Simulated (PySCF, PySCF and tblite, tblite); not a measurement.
# C6H4F6: telling isomers apart by computed NMR, part 2 of 3

PySCF and tblite. Atoms count from 0. The steps go on from the part before.

## Step 6: Shieldings, isomer B, conformer 1: CAM-B3LYP/pcSseg-1

What the job is given:

```
{"job": {"xc": "CAM-B3LYP", "basis": "pcSseg-1", "kind": "nmr", "pop": false}, "charge": 0, "multiplicity": 1}
C     -1.221722    -1.073179     0.943586
C     -0.193841    -0.323282     0.155705
C      0.921164    -0.947256    -0.246554
C      2.082202    -0.374242    -1.002255
F      3.068379    -1.286011    -1.077362
F      2.622685     0.705977    -0.418681
F      1.791279    -0.042123    -2.268751
C     -0.480514     1.075591    -0.139169
F      0.317325     1.704364    -1.018786
C     -1.474148     1.824687     0.358084
F     -1.674380     3.086310     0.031528
F     -2.376531     1.430077     1.239804
H     -0.946619    -2.120273     1.020205
H     -1.305008    -0.662399     1.947876
H     -2.198870    -0.998670     0.471665
H      1.061000    -1.990627    -0.008305
```

What it wrote:

```text
coarse grid: 15512 points
cycle   1  E = -829.3370618819  dE =  2.359e+00  |g| = 1.266e+00  |ddm| = 3.788e+00
cycle   2  E = -829.2085958538  dE =  1.285e-01  |g| = 1.656e+00  |ddm| = 1.734e+00
cycle   3  E = -829.6196383727  dE = -4.110e-01  |g| = 9.321e-02  |ddm| = 9.873e-01
cycle   4  E = -829.6206910700  dE = -1.053e-03  |g| = 5.661e-02  |ddm| = 9.561e-02
cycle   5  E = -829.6211934522  dE = -5.024e-04  |g| = 1.421e-02  |ddm| = 4.898e-02
cycle   6  E = -829.6212281552  dE = -3.470e-05  |g| = 4.527e-03  |ddm| = 1.295e-02
cycle   7  E = -829.6212331533  dE = -4.998e-06  |g| = 1.123e-03  |ddm| = 5.507e-03
final grid: 158360 points
cycle   8  E = -829.7372052424  dE = -4.764e-05  |g| = 6.871e-03  |ddm| = 2.275e-02
cycle   9  E = -829.7372025423  dE =  2.700e-06  |g| = 8.313e-03  |ddm| = 1.012e-02
cycle  10  E = -829.7372129855  dE = -1.044e-05  |g| = 4.781e-04  |ddm| = 5.214e-03
cycle  11  E = -829.7372130232  dE = -3.776e-08  |g| = 2.167e-04  |ddm| = 4.697e-04
cycle  12  E = -829.7372130336  dE = -1.031e-08  |g| = 4.052e-05  |ddm| = 1.912e-04
cycle  13  E = -829.7372130339  dE = -3.242e-10  |g| = 1.497e-05  |ddm| = 4.462e-05
converged SCF energy = -829.7372130339

GIAO shielding tensors (ppm)
atom      isotropic    diamagn.    paramagn.     s11        s22        s33       span
  0 C      161.996     244.688     -82.692    147.545    156.691    181.752     34.206
  1 C       38.977     263.855    -224.878    -73.803     36.319    154.415    228.218
  2 C       54.698     254.319    -199.620    -33.988     78.673    119.409    153.397
  3 C       51.810     240.401    -188.591     45.787     50.903     58.738     12.951
  4 F      247.512     470.765    -223.253    176.233    214.848    351.456    175.223
  5 F      242.182     476.549    -234.367    164.123    234.003    328.419    164.296
  6 F      237.195     475.157    -237.962    158.764    228.482    324.340    165.576
  7 C       44.193     248.211    -204.018     11.281     38.734     82.565     71.284
  8 F      363.657     475.926    -112.269    299.902    379.714    411.354    111.452
  9 C       10.638     250.961    -240.323    -50.309     29.497     52.727    103.036
 10 F      268.851     469.664    -200.813    254.217    274.715    277.621     23.404
 11 F      277.592     476.408    -198.816    262.973    279.194    290.611     27.638
 12 H       29.881      29.576       0.306     25.296     29.274     35.074      9.778
 13 H       29.434      29.016       0.419     25.296     28.511     34.496      9.200
 14 H       29.670      29.046       0.624     25.619     28.660     34.730      9.111
 15 H       25.968      32.500      -6.532     22.523     25.164     30.217      7.693
```

Run time: 56 s. Hardware: 1 thread of Arm Neoverse V1, shared host.

This run: HOMO -8.72 eV, LUMO -0.72 eV; dipole 3.86 D.

## Step 7: Shieldings, isomer B, conformer 2: CAM-B3LYP/pcSseg-1

What the job is given:

```
{"job": {"xc": "CAM-B3LYP", "basis": "pcSseg-1", "kind": "nmr", "pop": false}, "charge": 0, "multiplicity": 1}
C     -1.327805    -1.553272    -0.647962
C     -0.346080    -0.495468    -0.254359
C      0.838235    -0.805907     0.273809
C      1.968700     0.113628     0.612686
F      1.956832     1.278323    -0.051528
F      3.142360    -0.472084     0.317614
F      2.023444     0.411807     1.920969
C     -0.818046     0.869372    -0.528372
F     -1.459045     1.027065    -1.704545
C     -0.777855     1.916578     0.296041
F     -1.285763     3.104632     0.034848
F     -0.259180     1.878215     1.508873
H     -0.938026    -2.544376    -0.442325
H     -2.262145    -1.413875    -0.106307
H     -1.549478    -1.467048    -1.710718
H      1.086254    -1.838647     0.469865
```

What it wrote:

```text
coarse grid: 15512 points
cycle   1  E = -829.3501757530  dE =  2.339e+00  |g| = 1.254e+00  |ddm| = 3.739e+00
cycle   2  E = -829.2236852748  dE =  1.265e-01  |g| = 1.642e+00  |ddm| = 1.616e+00
cycle   3  E = -829.6215950850  dE = -3.979e-01  |g| = 9.160e-02  |ddm| = 9.358e-01
cycle   4  E = -829.6226699430  dE = -1.075e-03  |g| = 4.930e-02  |ddm| = 9.769e-02
cycle   5  E = -829.6230810151  dE = -4.111e-04  |g| = 1.223e-02  |ddm| = 4.676e-02
cycle   6  E = -829.6231060630  dE = -2.505e-05  |g| = 3.521e-03  |ddm| = 1.077e-02
cycle   7  E = -829.6231088800  dE = -2.817e-06  |g| = 9.539e-04  |ddm| = 4.267e-03
final grid: 158360 points
cycle   8  E = -829.7375939426  dE = -4.638e-05  |g| = 6.906e-03  |ddm| = 2.242e-02
cycle   9  E = -829.7375912254  dE =  2.717e-06  |g| = 8.366e-03  |ddm| = 1.035e-02
cycle  10  E = -829.7376016813  dE = -1.046e-05  |g| = 5.244e-04  |ddm| = 5.243e-03
cycle  11  E = -829.7376017259  dE = -4.462e-08  |g| = 2.410e-04  |ddm| = 5.251e-04
cycle  12  E = -829.7376017372  dE = -1.129e-08  |g| = 6.396e-05  |ddm| = 2.234e-04
cycle  13  E = -829.7376017380  dE = -7.954e-10  |g| = 1.651e-05  |ddm| = 5.598e-05
converged SCF energy = -829.7376017380

GIAO shielding tensors (ppm)
atom      isotropic    diamagn.    paramagn.     s11        s22        s33       span
  0 C      161.850     244.030     -82.180    144.985    155.166    185.399     40.414
  1 C       37.258     262.056    -224.798    -72.778     31.851    152.700    225.477
  2 C       56.487     257.274    -200.787    -36.174     80.113    125.522    161.696
  3 C       51.815     240.891    -189.076     46.487     50.804     58.153     11.666
  4 F      265.039     478.298    -213.258    177.200    276.778    341.140    163.939
  5 F      247.322     471.387    -224.065    163.111    233.486    345.368    182.257
  6 F      244.681     474.024    -229.344    168.289    234.953    330.800    162.511
  7 C       46.889     250.702    -203.813      4.724     49.155     86.789     82.065
  8 F      371.313     472.230    -100.917    317.634    381.980    414.327     96.693
  9 C       12.822     250.695    -237.873    -51.777     34.673     55.569    107.346
 10 F      273.052     470.109    -197.057    246.058    279.380    293.720     47.662
 11 F      281.738     477.810    -196.072    254.664    284.258    306.290     51.626
 12 H       29.894      29.434       0.460     25.575     28.892     35.214      9.639
 13 H       29.693      28.010       1.683     25.778     27.815     35.484      9.706
 14 H       29.022      28.063       0.959     24.337     28.612     34.118      9.780
 15 H       26.029      32.168      -6.139     23.154     25.394     29.539      6.385
```

Wall time 57 s (1 thread of Arm Neoverse V1, shared host).

In short: HOMO -8.80 eV, LUMO -0.46 eV; dipole 3.14 D.

## Step 8: The ensemble, isomer B: properties at CAM-B3LYP/pcSseg-1

What the job is given:

```
{"job": {"study": "conf", "smiles": "C/C(=C/C(F)(F)F)C(F)=C(F)F", "search": {"seed": 1224, "n_embed": 60, "ff_keep": 14, "window": 2.5, "nmax": 4, "temps": [250, 298.15, 350], "t_ref": 298.15, "order": 0.0005}, "level": {"nmr": {"xc": "CAM-B3LYP", "basis": "pcSseg-1"}}, "kind": "conf"}, "charge": 0, "multiplicity": 1}
C     -1.327805    -1.553272    -0.647962
C     -0.346080    -0.495468    -0.254359
C      0.838235    -0.805907     0.273809
C      1.968700     0.113628     0.612686
F      1.956832     1.278323    -0.051528
F      3.142360    -0.472084     0.317614
F      2.023444     0.411807     1.920969
C     -0.818046     0.869372    -0.528372
F     -1.459045     1.027065    -1.704545
C     -0.777855     1.916578     0.296041
F     -1.285763     3.104632     0.034848
F     -0.259180     1.878215     1.508873
H     -0.938026    -2.544376    -0.442325
H     -2.262145    -1.413875    -0.106307
H     -1.549478    -1.467048    -1.710718
H      1.086254    -1.838647     0.469865
```

What it wrote:

```text
conformer  sym    E(xTB)   E(DFT)   G(298.15 K)  weight  dipole/D
    1     C1      0.000    0.422    0.386   0.3426    3.860
    2     C1      0.393    0.000    0.000   0.6574    3.137

mean shielding (ppm) by class
class atoms           250 K   298.15 K      350 K
  0 C  0            161.893      161.9    161.906
  1 C  1             37.759     37.847     37.921
  2 C  2             55.965     55.874     55.797
  3 C  3             51.813     51.813     51.813
  4 F  4,5,6        249.415    248.904     248.47
  5 C  7             46.103     45.966     45.849
  6 F  8             369.08    368.691     368.36
  7 C  9             12.185     12.074     11.979
  8 F  10           271.827    271.613    271.432
  9 F  11           280.528    280.318    280.139
 10 H  12,13,14      29.573     29.579     29.585
 11 H  15            26.011     26.008     26.006
```

It took 1.9 min on 1 thread of Arm Neoverse V1, shared host. This counts the runs that the step sums up.

The search (ETKDG, MMFF94s, GFN2-xTB) embedded 60 structures, kept 2 distinct ones after the force field and 2 after xTB; 2 were carried on (window 2.5 kcal/mol at the search's own energies). Energies: CAM-B3LYP/pcSseg-1 with D3(BJ).

Conformer by conformer (298 K):

```csv
no.,group,mirror pair,ΔE xTB,ΔE DFT,ΔG,weight (%),μ (D),C0–C1–C7–F8 (°),"A, B, C (GHz)"
1,C1,yes,0.00,0.42,0.39,34.3,3.86,-170,"1.78, 0.54, 0.45"
2,C1,yes,0.39,0.00,0.00,65.7,3.14,-41,"1.25, 0.73, 0.56"
```

Energies in kcal/mol. ΔG holds xTB vibrations and rotation, symmetry numbers and mirror pairs.

Weights (%) by temperature:

```csv
no.,250 K,298 K,350 K
2,70.8,65.7,61.4
1,29.2,34.3,38.6
```

How the weights hang on the way they are made:

```csv
scheme,2,1,mean μ (D)
DFT free energy,66,34,3.38
"DFT energy, symmetry counted",67,33,3.38
DFT energy alone,67,33,3.38
"xTB energy, symmetry counted",34,66,3.61
xTB free energy,33,67,3.62
lowest conformer only,100,0,3.14
equal weights,50,50,3.50
conformers found from three starts alone,100,0,3.14
```

Shifts against references run at the same level ($^{13}$C TMS 185.1, $^{1}$H TMS 31.78, $^{19}$F CFCl3 183.2 ppm of shielding), by class of atoms, at 298 K:

```csv
atoms,environment,no. 2,no. 1,average
C9,fully substituted alkene carbon,172.3,174.5,173.0
C1,fully substituted alkene carbon,147.8,146.1,147.2
C7,fully substituted alkene carbon,138.2,140.9,139.1
C3,CF3 carbon,133.3,133.3,133.3
C2,alkene CH,128.6,130.4,129.2
C0,allylic methyl carbon,23.2,23.1,23.2
H15,hydrogen on an alkene CH,5.75,5.81,5.77
"H12, H13, H14",hydrogen on an allylic methyl carbon,2.24,2.12,2.20
"F4, F5, F6",fluorine of a CF3 group,-69.1,-59.1,-65.7
F10,vinylic fluorine,-89.8,-85.6,-88.4
F11,vinylic fluorine,-98.5,-94.4,-97.1
F8,vinylic fluorine,-188.1,-180.4,-185.5
```

Effective distances for nuclear Overhauser effects, ⟨r⁻⁶⟩^(−1/6) over all pairs of two classes (Å): H12···H15 2.69.

## Step 9: Shieldings, isomer B, conformer 1: KT2/pcSseg-1 in acetonitrile

What the job is given:

```
{"job": {"xc": "KT2", "basis": "pcSseg-1", "solvent": "acetonitrile", "scf": {"damp": 0.3}, "kind": "nmr", "pop": false}, "charge": 0, "multiplicity": 1}
C     -1.198868    -1.051363     0.982317
C     -0.168876    -0.301211     0.181088
C      0.935065    -0.938439    -0.238149
C      2.077656    -0.387613    -1.039481
F      2.977795    -1.360981    -1.242798
F      2.717219     0.608571    -0.417647
F      1.704641     0.053375    -2.245300
C     -0.453692     1.099473    -0.086893
F      0.445933     1.778563    -0.805440
C     -1.518222     1.807486     0.302018
F     -1.697427     3.074359     0.017839
F     -2.514467     1.325733     1.017147
H     -0.894185    -2.087861     1.119558
H     -1.326333    -0.591683     1.962776
H     -2.162910    -1.033808     0.473253
H      1.069074    -1.985657     0.008304
```

What it wrote:

```text
damping 0.30 in the first 6 cycles
final grid: 158360 points
cycle   1  E = -841.4937825488  dE =  2.048e+00  |g| = 1.364e+00  |ddm| = 3.868e+00
cycle   2  E = -841.5217710289  dE = -2.799e-02  |g| = 1.288e+00  |ddm| = 1.783e+00
cycle   3  E = -841.5286976235  dE = -6.927e-03  |g| = 1.223e+00  |ddm| = 1.723e+00
cycle   4  E = -841.4730467986  dE =  5.565e-02  |g| = 1.327e+00  |ddm| = 1.860e+00
cycle   5  E = -841.4137230677  dE =  5.932e-02  |g| = 1.360e+00  |ddm| = 2.063e+00
cycle   6  E = -839.7073702672  dE =  1.706e+00  |g| = 3.274e+00  |ddm| = 3.980e+00
cycle   7  E = -836.8959369513  dE =  2.811e+00  |g| = 4.843e+00  |ddm| = 6.126e+00
cycle   8  E = -841.6230605417  dE = -4.727e+00  |g| = 8.216e-01  |ddm| = 4.371e+00
cycle   9  E = -841.6303319688  dE = -7.271e-03  |g| = 8.092e-01  |ddm| = 1.549e+00
cycle  10  E = -841.7856873582  dE = -1.554e-01  |g| = 1.826e-01  |ddm| = 8.039e-01
cycle  11  E = -841.7931338301  dE = -7.446e-03  |g| = 5.594e-02  |ddm| = 2.172e-01
cycle  12  E = -841.7939160370  dE = -7.822e-04  |g| = 1.327e-02  |ddm| = 6.239e-02
cycle  13  E = -841.7939419944  dE = -2.596e-05  |g| = 5.403e-03  |ddm| = 1.544e-02
cycle  14  E = -841.7939470347  dE = -5.040e-06  |g| = 1.376e-03  |ddm| = 4.811e-03
cycle  15  E = -841.7939473216  dE = -2.870e-07  |g| = 7.705e-04  |ddm| = 1.762e-03
cycle  16  E = -841.7939474458  dE = -1.242e-07  |g| = 2.793e-04  |ddm| = 8.720e-04
cycle  17  E = -841.7939474626  dE = -1.685e-08  |g| = 4.261e-05  |ddm| = 2.619e-04
cycle  18  E = -841.7939474629  dE = -2.519e-10  |g| = 2.350e-05  |ddm| = 4.757e-05
converged SCF energy = -841.7939474629

GIAO shielding tensors (ppm)
atom      isotropic    diamagn.    paramagn.     s11        s22        s33       span
  0 C      161.879     247.619     -85.740    148.133    154.662    182.843     34.710
  1 C       51.979     264.014    -212.035    -37.726     42.036    151.628    189.354
  2 C       70.191     254.618    -184.427      1.645     88.157    120.770    119.125
  3 C       55.264     245.360    -190.096     49.577     54.457     61.758     12.181
  4 F      238.581     471.929    -233.347    173.801    203.935    338.007    164.206
  5 F      228.113     477.512    -249.400    156.439    217.996    309.902    153.463
  6 F      227.905     477.478    -249.573    156.193    217.989    309.533    153.341
  7 C       54.490     249.975    -195.486     34.186     46.538     82.746     48.559
  8 F      350.969     476.741    -125.772    287.750    364.342    400.816    113.066
  9 C       22.833     253.197    -230.363    -21.623     35.187     54.936     76.559
 10 F      252.168     470.281    -218.113    235.807    251.973    268.724     32.917
 11 F      251.510     477.126    -225.616    244.503    248.419    261.607     17.105
 12 H       29.511      29.367       0.144     25.083     28.790     34.660      9.577
 13 H       29.192      29.025       0.167     25.130     28.204     34.242      9.112
 14 H       29.203      29.027       0.176     25.133     28.233     34.243      9.111
 15 H       25.668      32.422      -6.754     22.014     25.681     29.309      7.295
```

It took 44 s on 1 thread of Arm Neoverse V1, shared host.

In short: HOMO -6.01 eV, LUMO -2.31 eV; dipole 4.42 D.

## Step 10: Single-point energy, isomer B, conformer 1: CAM-B3LYP/cc-pVDZ in acetonitrile

Changed since step 9:

```diff
@@ -1,2 +1,2 @@
-{"job": {"xc": "KT2", "basis": "pcSseg-1", "solvent": "acetonitrile", "scf": {"damp": 0.3}, "kind": "nmr", "pop": false}, "charge": 0, "multiplicity": 1}
+{"job": {"xc": "CAM-B3LYP", "basis": "cc-pVDZ", "solvent": "acetonitrile", "kind": "sp"}, "charge": 0, "multiplicity": 1}
 C     -1.198868    -1.051363     0.982317
```

What it wrote:

```text
coarse grid: 15512 points
cycle   1  E = -829.5451336110  dE =  2.446e+00  |g| = 1.247e+00  |ddm| = 7.472e+00
cycle   2  E = -829.4469092884  dE =  9.822e-02  |g| = 1.538e+00  |ddm| = 3.753e+00
cycle   3  E = -829.8282541308  dE = -3.813e-01  |g| = 7.753e-02  |ddm| = 2.005e+00
cycle   4  E = -829.8291307031  dE = -8.766e-04  |g| = 3.975e-02  |ddm| = 1.560e-01
cycle   5  E = -829.8294329824  dE = -3.023e-04  |g| = 1.091e-02  |ddm| = 6.845e-02
cycle   6  E = -829.8294575327  dE = -2.455e-05  |g| = 3.405e-03  |ddm| = 1.938e-02
cycle   7  E = -829.8294608966  dE = -3.364e-06  |g| = 9.482e-04  |ddm| = 7.406e-03
final grid: 158360 points
cycle   8  E = -829.8335769339  dE = -3.903e-05  |g| = 5.340e-03  |ddm| = 4.263e-02
cycle   9  E = -829.8335761538  dE =  7.801e-07  |g| = 6.055e-03  |ddm| = 1.560e-02
cycle  10  E = -829.8335823209  dE = -6.167e-06  |g| = 3.623e-04  |ddm| = 7.898e-03
cycle  11  E = -829.8335823455  dE = -2.455e-08  |g| = 1.798e-04  |ddm| = 8.855e-04
cycle  12  E = -829.8335823534  dE = -7.928e-09  |g| = 2.184e-05  |ddm| = 3.521e-04
cycle  13  E = -829.8335823536  dE = -1.596e-10  |g| = 9.279e-06  |ddm| = 5.864e-05
converged SCF energy = -829.8335823536
```

Run time: 23 s. Hardware: 1 thread of Arm Neoverse V1, shared host.

Key values: HOMO -8.10 eV, LUMO -0.07 eV; dipole 4.22 D.

(Continued in part 3 of 3.)
